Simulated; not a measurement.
# C2H2AlF: rigid scan of one bond length, by script

How does the energy of C2H2AlF change as one bond is stretched? Aim: a rigid scan of one bond length, for C2H2AlF, run from a script. SMILES: [F][Al]1[CH]=[CH]1.

All numbers are computed with the Python package of the program. Level of theory: CAM-B3LYP/cc-pVDZ.

### Step 1. Starting point

Bond lengths: F1–Al2 1.801 Å, Al2–C3 1.797 Å, Al2–C4 1.853 Å, C3–C4 1.359 Å, C3–H5 1.120 Å, C4–H6 1.113 Å. Angles: F1–Al2–C3 155.3°, F1–Al2–C4 161.0°, C3–Al2–C4 43.7°, Al2–C3–C4 70.3°, Al2–C3–H5 144.8°, C4–C3–H5 144.9°, Al2–C4–C3 66.0°, Al2–C4–H6 139.7°, C3–C4–H6 154.3°.

The script holds or builds the structure itself.

### Step 2. Script

Input file c2h2alf_scan.py:

```python
import dft as az
import numpy as np


def main() -> None:
    mol = (
        az.Crystal.molecule()
        .atom('F', [-1.7487, -1.8249, 1.2442])
        .atom('Al', [-0.6525, -0.6445, 0.4384])
        .atom('C', [0.9362, 0.0215, -0.073])
        .atom('C', [-0.0636, 0.8175, -0.536])
        .atom('H', [2.0457, -0.1237, -0.0296])
        .atom('H', [-0.4751, 1.6901, -1.0902])
    )

    symbols = [site.symbol for site in mol.cartesian_sites]
    start = np.array([site.position_ang for site in mol.cartesian_sites])
    axis = (start[0] - start[1]) / np.linalg.norm(start[0] - start[1])
    moving = [0]
    lengths, energies = [1.53, 1.66, 1.8, 1.98, 2.25, 2.7, 3.24, 3.96], []
    for length in lengths:
        xyz = start.copy()
        xyz[moving] += (length - np.linalg.norm(start[0] - start[1])) * axis
        point = az.Crystal.molecule()
        for symbol, place in zip(symbols, xyz):
            point = point.atom(symbol, place.tolist())
        model = point.calculation().basis(gaussian='cc-pVDZ').functional('CAM-B3LYP')
        r = model.run().report
        energies.append(r['free_energy_ev'])
        print(f'r = {length:6.3f} A  E = {energies[-1]:.5f} eV  <S^2> = {abs(r["mean_field"]["state"]["spin_squared"]):.3f}')

    print('energy above the lowest point (eV):', [round(e - min(energies), 3) for e in energies])


if __name__ == '__main__':
    main()
```

### Step 3. Running it

Started as:

```
$ python c2h2alf_scan.py
```

What it wrote:

```text
r =  1.530 A  E = -11416.83924 eV  <S^2> = 0.000
r =  1.660 A  E = -11417.25429 eV  <S^2> = 0.000
r =  1.800 A  E = -11417.07380 eV  <S^2> = 0.000
r =  1.980 A  E = -11416.38948 eV  <S^2> = 0.000
r =  2.250 A  E = -11415.08100 eV  <S^2> = 0.000
r =  2.700 A  E = -11413.10989 eV  <S^2> = 0.000
r =  3.240 A  E = -11411.46012 eV  <S^2> = 0.000
r =  3.960 A  E = -11410.15628 eV  <S^2> = 0.000
energy above the lowest point (eV): [0.415, 0.0, 0.18, 0.865, 2.173, 4.144, 5.794, 7.098]
```

Run time: 16 s. Hardware: 1 thread of Arm Neoverse V2, shared host; peak memory 0.2 GiB.

### Step 4. What each run gave

One row for each of the 8 runs:

| run | distance (Å) | energy from run 2 (eV) | SCF cycles | CPU time (s) |
| --- | --- | --- | --- | --- |
| 1 | 1.53 | 0.4151 | 18 | 1.8 |
| 2 | 1.66 | 0.0000 | 18 | 1.8 |
| 3 | 1.80 | 0.1805 | 18 | 1.8 |
| 4 | 1.98 | 0.8648 | 18 | 1.8 |
| 5 | 2.25 | 2.1733 | 20 | 1.9 |
| 6 | 2.70 | 4.1444 | 21 | 1.9 |
| 7 | 3.24 | 5.7942 | 24 | 1.9 |
| 8 | 3.96 | 7.0980 | 35 | 3 |

### Step 5. Results

| quantity | value |
| --- | --- |
| runs compared | 8 |
| range of energy | 7.098 eV |
| lowest point, distance (Å) | 1.66 |

**Reading.** The curve has its lowest point inside the range, at 1.66. The ends stand 0.415 and 7.1 eV above it. The distance scanned is the script's pair 1, 0. What to keep in mind:
- The rest of the molecule is held rigid at a force-field or estimated start geometry, and the basis set is modest; single-reference methods fail as a bond breaks.
- The orbitals are restricted, so S² is zero by construction.
